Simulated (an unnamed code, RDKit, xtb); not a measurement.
# C4H4ClF3O: ranking a sample of isomers, part 2 of 2

A sample of isomers of C4H4ClF3O is drawn. Aim: find which of them has the lowest free energy at 298.15 K, then its properties. The sample is small against all isomers, and the most stable one of this formula need not be in it.

xtb, the unnamed code and PySCF; isolated molecules. Earlier steps stand in the parts before.

## (6) After refinement

```csv
label,spin,r2SCAN-D4/def2-SVP (kcal/mol),"B3LYP-D3(BJ)/def2-SVP, relaxed (kcal/mol)",time
c161c,singlet,0.0,0.0,17 s
c745a,singlet,22.6,21.2,58 s
c816d,singlet,29.0,26.7,17 s
```

c161c: Bond lengths: C1–C2 1.507 Å, C2–C3 1.525 Å, C3–C4 1.511 Å, C1–Cl5 1.805 Å, C4–F6 1.347 Å, C4–F7 1.347 Å, C4–F8 1.341 Å, C1–O9 1.186 Å, C2–H10 1.102 Å, C2–H11 1.102 Å, C3–H12 1.100 Å, C3–H13 1.100 Å. Some angles: C1–C2–C3 112.2°, C2–C1–Cl5 111.7°, C2–C1–O9 127.0°, Cl5–C1–O9 121.3°, C2–C3–C4 112.1°, C3–C4–F6 111.5°, C3–C4–F7 111.5°, C3–C4–F8 111.3°, F6–C4–F7 107.1°, F6–C4–F8 107.6°.

c745a: Bond lengths: C1–C2 1.512 Å, C2–C3 1.530 Å, C3–C4 1.552 Å, C4–Cl5 1.768 Å, C2–F6 1.385 Å, C3–F7 1.361 Å, C3–F8 1.345 Å, C4–O9 1.185 Å, C1–H10 1.099 Å, C1–H11 1.099 Å, C1–H12 1.099 Å, C2–H13 1.102 Å. Some angles: C1–C2–C3 112.8°, C1–C2–F6 110.4°, C3–C2–F6 106.2°, C2–C3–C4 110.8°, C2–C3–F7 109.1°, C2–C3–F8 110.8°, C4–C3–F7 106.7°, C4–C3–F8 111.5°, F7–C3–F8 107.9°, C3–C4–Cl5 114.5°.

c816d: Bond lengths: C1–C2 1.331 Å, C2–C3 1.505 Å, C3–Cl5 1.787 Å, C4–F6 1.326 Å, C4–F7 1.339 Å, C4–F8 1.339 Å, C2–O9 1.393 Å, C4–O9 1.353 Å, C1–H10 1.089 Å, C1–H11 1.088 Å, C3–H12 1.100 Å, C3–H13 1.100 Å. Some angles: C1–C2–C3 127.8°, C1–C2–O9 126.3°, C3–C2–O9 105.8°, C2–C3–Cl5 114.2°, F6–C4–F7 108.5°, F6–C4–F8 108.6°, F6–C4–O9 107.4°, F7–C4–F8 107.5°, F7–C4–O9 112.3°, F8–C4–O9 112.3°.

## (7) Harmonic analysis of the finalists

The lowest few in one piece go on as finalists. In this search the thermal terms come from GFN2-xTB at its own nearest minimum. The first, c161c:

start.xyz reads:

```xyz
13
c161c
C     -0.790920    -1.115733     0.236943
C     -2.140224    -0.457505     0.105561
C     -2.037391     1.062544     0.046741
C     -3.391185     1.718724    -0.094777
Cl    -0.929431    -2.913517     0.308095
F     -4.198248     1.415246     0.939895
F     -4.018809     1.319470    -1.217604
F     -3.281338     3.053788    -0.144882
O      0.263899    -0.577260     0.291321
H     -2.761456    -0.788157     0.953398
H     -2.627488    -0.864498    -0.795179
H     -1.418386     1.380637    -0.804539
H     -1.564561     1.459182     0.956766
```

Launch:

```sh
xtb start.xyz --gfn 2 --ohess tight
```

Log (excerpt; [...] marks lines left out):

```text
* xtb version 6.7.1
[...]
          :  # basis functions                  46          :
[...]
          :  # electrons                        54          :
[...]
          :  Hamiltonian                  GFN2-xTB          :
[...]
          :  net charge                          0          :
          :  unpaired electrons                  0          :
[...]
   *** convergence criteria satisfied after 13 iterations ***
[...]
   *** GEOMETRY OPTIMIZATION CONVERGED AFTER 8 ITERATIONS ***
[...]
   *** convergence criteria satisfied after 3 iterations ***
[...]
         ::                     SUMMARY                     ::
         :::::::::::::::::::::::::::::::::::::::::::::::::::::
         :: total energy             -33.433338751795 Eh    ::
         :: gradient norm              0.000159134547 Eh/a0 ::
         :: HOMO-LUMO gap              4.308022625202 eV    ::
         ::.................................................::
         :: SCC energy               -33.625294563511 Eh    ::
         :: -> isotropic ES            0.067863298469 Eh    ::
         :: -> anisotropic ES         -0.000308844964 Eh    ::
         :: -> anisotropic XC         -0.016192585488 Eh    ::
         :: -> dispersion             -0.008527531057 Eh    ::
         :: repulsion energy           0.191955811716 Eh    ::
         :: add. restraining           0.000000000000 Eh    ::
         :: total charge              -0.000000000000 e     ::
         :::::::::::::::::::::::::::::::::::::::::::::::::::::
[...]
        27        2.0000           -0.4565417             -12.4231 (HOMO)
        28                         -0.2982242              -8.1151 (LUMO)
[...]
molecular dipole:
                 x           y           z       tot (Debye)
 q only:       -0.012      -0.084       0.007
   full:        0.033      -0.375       0.024       0.959
molecular quadrupole (traceless):
[...]
          | TOTAL ENERGY              -33.433338751843 Eh   |
          | TOTAL ENTHALPY            -33.344952368709 Eh   |
          | TOTAL FREE ENERGY         -33.391209261868 Eh   |
          | GRADIENT NORM               0.000158315674 Eh/α |
[...]
```

## (8) Thermal terms of the finalists

As xtb prints them, at 298.15 K, with its own treatment of low modes:

```csv
label,SMILES,spin,lowest mode (cm⁻¹),zero-point (kcal/mol),G − E (kcal/mol)
c161c,O=C(Cl)CCC(F)(F)F,singlet,30,49.0,26.4
c745a,C[C@H](F)C(F)(F)C(=O)Cl,singlet,30,48.6,26.3
c816d,C=C(CCl)OC(F)(F)F,singlet,17,48.3,26.0
```

## (9) Last filter: a higher level

Each finalist gets a single point at CCSD(T)/def2-SVP + MP2/def2-TZVPP - MP2/def2-SVP.

c161c, CCSD(T)/def2-SVP:

input.yaml reads:

```yaml
crystal:
  periodic: [false, false, false]
  atoms:
    - {symbol: C, position_ang: [-0.790920, -1.115733, 0.236943]}
    - {symbol: C, position_ang: [-2.140224, -0.457505, 0.105561]}
    - {symbol: C, position_ang: [-2.037391, 1.062544, 0.046741]}
    - {symbol: C, position_ang: [-3.391185, 1.718724, -0.094777]}
    - {symbol: Cl, position_ang: [-0.929431, -2.913517, 0.308095]}
    - {symbol: F, position_ang: [-4.198248, 1.415246, 0.939895]}
    - {symbol: F, position_ang: [-4.018809, 1.319470, -1.217604]}
    - {symbol: F, position_ang: [-3.281338, 3.053788, -0.144882]}
    - {symbol: O, position_ang: [0.263899, -0.577260, 0.291321]}
    - {symbol: H, position_ang: [-2.761456, -0.788157, 0.953398]}
    - {symbol: H, position_ang: [-2.627488, -0.864498, -0.795179]}
    - {symbol: H, position_ang: [-1.418386, 1.380637, -0.804539]}
    - {symbol: H, position_ang: [-1.564561, 1.459182, 0.956766]}
basis:
  gaussian:
    orbitals: def2-SVP
correlation:
  method: ccsd_t
  frozen_orbitals: {C: 1, O: 1, Cl: 5, F: 1, H: 0}
```

Launch:

```sh
dft run input.yaml --threads 4 --pin off --max-ram 7830MiB --events-out events.jsonl --progress --plain --runs-dir runs
```

Log (excerpt; [...] marks lines left out):

```text
Warning: RAYON_NUM_THREADS=4 ignored (pool sized by the plan → 4); use --threads N
Functional definition: HF
  name "HF"
[...]
1467 factors; integrals over basis functions are off by at most 1.3e-3 eV
[...]
mean field -26828.96598913 eV, -985.9463147743 hartree, gradient 2.6e-6 eV, S^2 0.000000; 0 other end points of the search recorded, 0 dependent functions left out
13 core orbitals not correlated: weight in the atoms' cores, before any rotation towards them, 1.000 or more for the frozen orbitals, at most 0.000 for the correlated occupied ones
reference -26828.96598913 eV, -985.9463147743 hartree; 27, 27 occupied and 110, 110 virtual orbitals, 1467 factors
second order -38.11071445 eV of doubles, -0.00000000 eV of singles
cycle   1  -38.28024807 eV  change   -1.7e-1 eV  update   1.4e-1
[...]
cycle   9  -39.37558272 eV  change   -3.8e-5 eV  update   4.3e-5
perturbative correction -1.06650994 eV, -0.0391935174 hartree
Total energy: -26869.40808180 eV, -987.4325342671 hartree
```

Wall time 56 s (4 threads of Arm Neoverse V1, shared host); peak memory 1.5 GiB.

## (10) c161c at MP2/def2-TZVPP

input.yaml: that of step 9 with these lines changed.

```diff
@@ -18,5 +18,5 @@
   gaussian:
-    orbitals: def2-SVP
+    orbitals: def2-TZVPP
 correlation:
-  method: ccsd_t
+  method: mp2
   frozen_orbitals: {C: 1, O: 1, Cl: 5, F: 1, H: 0}
```

Launch:

```sh
dft run input.yaml --threads 4 --pin off --max-ram 7830MiB --events-out events.jsonl --progress --plain --runs-dir runs
```

Log:

```text
Warning: RAYON_NUM_THREADS=4 ignored (pool sized by the plan → 4); use --threads N
[... 2 set-up lines as earlier in the session ...]
  exchange = exact_x
  correlation = 0
2179 factors; integrals over basis functions are off by at most 1.2e-3 eV
mean field evaluation 1: about -26843.5645 eV, gradient 5.8e1 eV
mean field evaluation 2: about -26843.9581 eV, gradient 5.8e1 eV
mean field evaluation 4: about -26850.4947 eV, gradient 6.5e0 eV
mean field evaluation 8: about -26850.6438 eV, gradient 7.0e-1 eV
mean field evaluation 16: about -26850.6478 eV, gradient 2.2e-6 eV
mean field -26850.64775587 eV, -986.7431050055 hartree, gradient 2.1e-6 eV, S^2 0.000000; 0 other end points of the search recorded, 0 dependent functions left out
13 core orbitals not correlated: weight in the atoms' cores, before any rotation towards them, 1.000 or more for the frozen orbitals, at most 0.000 for the correlated occupied ones
reference -26850.64775587 eV, -986.7431050055 hartree; 27, 27 occupied and 306, 306 virtual orbitals, 2179 factors
second order -49.24231776 eV of doubles, -0.00000000 eV of singles
Total energy: -26899.89007363 eV, -988.5527268055 hartree
```

Wall time 11 s (4 threads of Arm Neoverse V1, shared host); peak memory 1.3 GiB.

## (11) c745a at CCSD(T)/def2-SVP

input.yaml reads:

```yaml
crystal:
  periodic: [false, false, false]
  atoms:
    - {symbol: C, position_ang: [-0.691004, 1.705500, 2.033979]}
    - {symbol: C, position_ang: [-0.197633, 1.715223, 0.605145]}
    - {symbol: C, position_ang: [-0.163800, 0.318787, -0.019191]}
    - {symbol: C, position_ang: [0.293485, 0.388745, -1.500186]}
    - {symbol: Cl, position_ang: [-0.669817, -0.591488, -2.612546]}
    - {symbol: F, position_ang: [-1.037982, 2.475109, -0.191597]}
    - {symbol: F, position_ang: [0.755918, -0.439794, 0.637538]}
    - {symbol: F, position_ang: [-1.359346, -0.286532, 0.099319]}
    - {symbol: O, position_ang: [1.234206, 1.026185, -1.836368]}
    - {symbol: H, position_ang: [-0.028465, 1.089339, 2.658612]}
    - {symbol: H, position_ang: [-1.709616, 1.295550, 2.079479]}
    - {symbol: H, position_ang: [-0.697613, 2.731522, 2.427807]}
    - {symbol: H, position_ang: [0.820569, 2.128450, 0.522269]}
basis:
  gaussian:
    orbitals: def2-SVP
correlation:
  method: ccsd_t
  frozen_orbitals: {C: 1, O: 1, Cl: 5, F: 1, H: 0}
```

Launch:

```sh
dft run input.yaml --threads 4 --pin off --max-ram 7830MiB --events-out events.jsonl --progress --plain --runs-dir runs
```

Log (excerpt; [...] marks lines left out):

```text
Warning: RAYON_NUM_THREADS=4 ignored (pool sized by the plan → 4); use --threads N
[... 2 set-up lines as earlier in the session ...]
[...]
1464 factors; integrals over basis functions are off by at most 1.1e-3 eV
[...]
mean field -26827.91173146 eV, -985.9075715195 hartree, gradient 3.9e-6 eV, S^2 0.000000; 0 other end points of the search recorded, 0 dependent functions left out
13 core orbitals not correlated: weight in the atoms' cores, before any rotation towards them, 1.000 or more for the frozen orbitals, at most 0.000 for the correlated occupied ones
reference -26827.91173146 eV, -985.9075715195 hartree; 27, 27 occupied and 110, 110 virtual orbitals, 1464 factors
second order -38.16176947 eV of doubles, -0.00000000 eV of singles
cycle   1  -38.34296963 eV  change   -1.8e-1 eV  update   1.5e-1
[...]
cycle  10  -39.47516650 eV  change   -2.2e-5 eV  update   2.9e-5
perturbative correction -1.07930261 eV, -0.0396636394 hartree
Total energy: -26868.46620057 eV, -987.3979207706 hartree
```

It took 58 s on 4 threads of Arm Neoverse V1, shared host; peak memory 1.5 GiB.

## (12) Putting it together

Energies in kcal/mol from c161c; G adds the thermal terms to the CCSD(T)/def2-SVP + MP2/def2-TZVPP - MP2/def2-SVP energy. The columns left of the relaxed level are at the tight-binding geometries.

```csv
label,SMILES,spin,GFN2-xTB,HF/STO-3G,r2SCAN-D4/def2-SVP,B3LYP-D3(BJ)/def2-SVP,HF/def2-SVP,MP2/def2-SVP,CCSD(T)/def2-SVP + MP2/def2-TZVPP - MP2/def2-SVP,G,share at equilibrium,T1
c161c,O=C(Cl)CCC(F)(F)F,singlet,0.0,0.0,0.0,0.0,0.0,0.0,0.0,0.0,100.0 %,0.013
c745a,C[C@H](F)C(F)(F)C(=O)Cl,singlet,18.0,20.1,22.6,21.2,24.3,23.1,20.6,20.5,< 0.1 %,0.013
c816d,C=C(CCl)OC(F)(F)F,singlet,13.0,22.0,29.0,26.7,23.4,29.7,25.6,25.2,< 0.1 %,0.011
```

Lowest found: c161c, `O=C(Cl)CCC(F)(F)F`, a singlet. Bond lengths: C1–C2 1.507 Å, C2–C3 1.525 Å, C3–C4 1.511 Å, C1–Cl5 1.805 Å, C4–F6 1.347 Å, C4–F7 1.347 Å, C4–F8 1.341 Å, C1–O9 1.186 Å, C2–H10 1.102 Å, C2–H11 1.102 Å, C3–H12 1.100 Å, C3–H13 1.100 Å. Some angles: C1–C2–C3 112.2°, C2–C1–Cl5 111.7°, C2–C1–O9 127.0°, Cl5–C1–O9 121.3°, C2–C3–C4 112.1°, C3–C4–F6 111.5°, C3–C4–F7 111.5°, C3–C4–F8 111.3°, F6–C4–F7 107.1°, F6–C4–F8 107.6°.

```xyz
13

C    -0.7909   -1.1157    0.2369
C    -2.1402   -0.4575    0.1056
C    -2.0374    1.0625    0.0467
C    -3.3912    1.7187   -0.0948
Cl   -0.9294   -2.9135    0.3081
F    -4.1982    1.4152    0.9399
F    -4.0188    1.3195   -1.2176
F    -3.2813    3.0538   -0.1449
O     0.2639   -0.5773    0.2913
H    -2.7615   -0.7882    0.9534
H    -2.6275   -0.8645   -0.7952
H    -1.4184    1.3806   -0.8045
H    -1.5646    1.4592    0.9568
```

## (13) Outcome

The summary covers parts 1 to 2.

```
                                 quantity                                                                     value
                   lowest structure found                                                O=C(Cl)CCC(F)(F)F, singlet
                            next finalist               C[C@H](F)C(F)(F)C(=O)Cl, singlet, 20.5 kcal/mol higher in G
share at equilibrium, among the finalists                                                                   100.0 %
                                   funnel  25 starts, 25 minima at GFN2-xTB, 17 screening runs, 3 relaxed, 3 ranked
```

**Reading.** The lowest structure found is `O=C(Cl)CCC(F)(F)F`. Among the finalists first place is clear (20.5 kcal/mol); structures outside the list aren't covered. GFN2-xTB, HF/STO-3G, r2SCAN-D4/def2-SVP, B3LYP-D3(BJ)/def2-SVP, HF/def2-SVP and MP2/def2-SVP already put its bonding pattern lowest among the structures in one piece. 9 minima inside the window were never screened. The search is not exhaustive (a finite list of starts, one conformer a finalist), so a lower isomer can't be ruled out. Only 10 drawn patterns were tried, so whole families of isomers are missing, and the result ranks this sample alone.
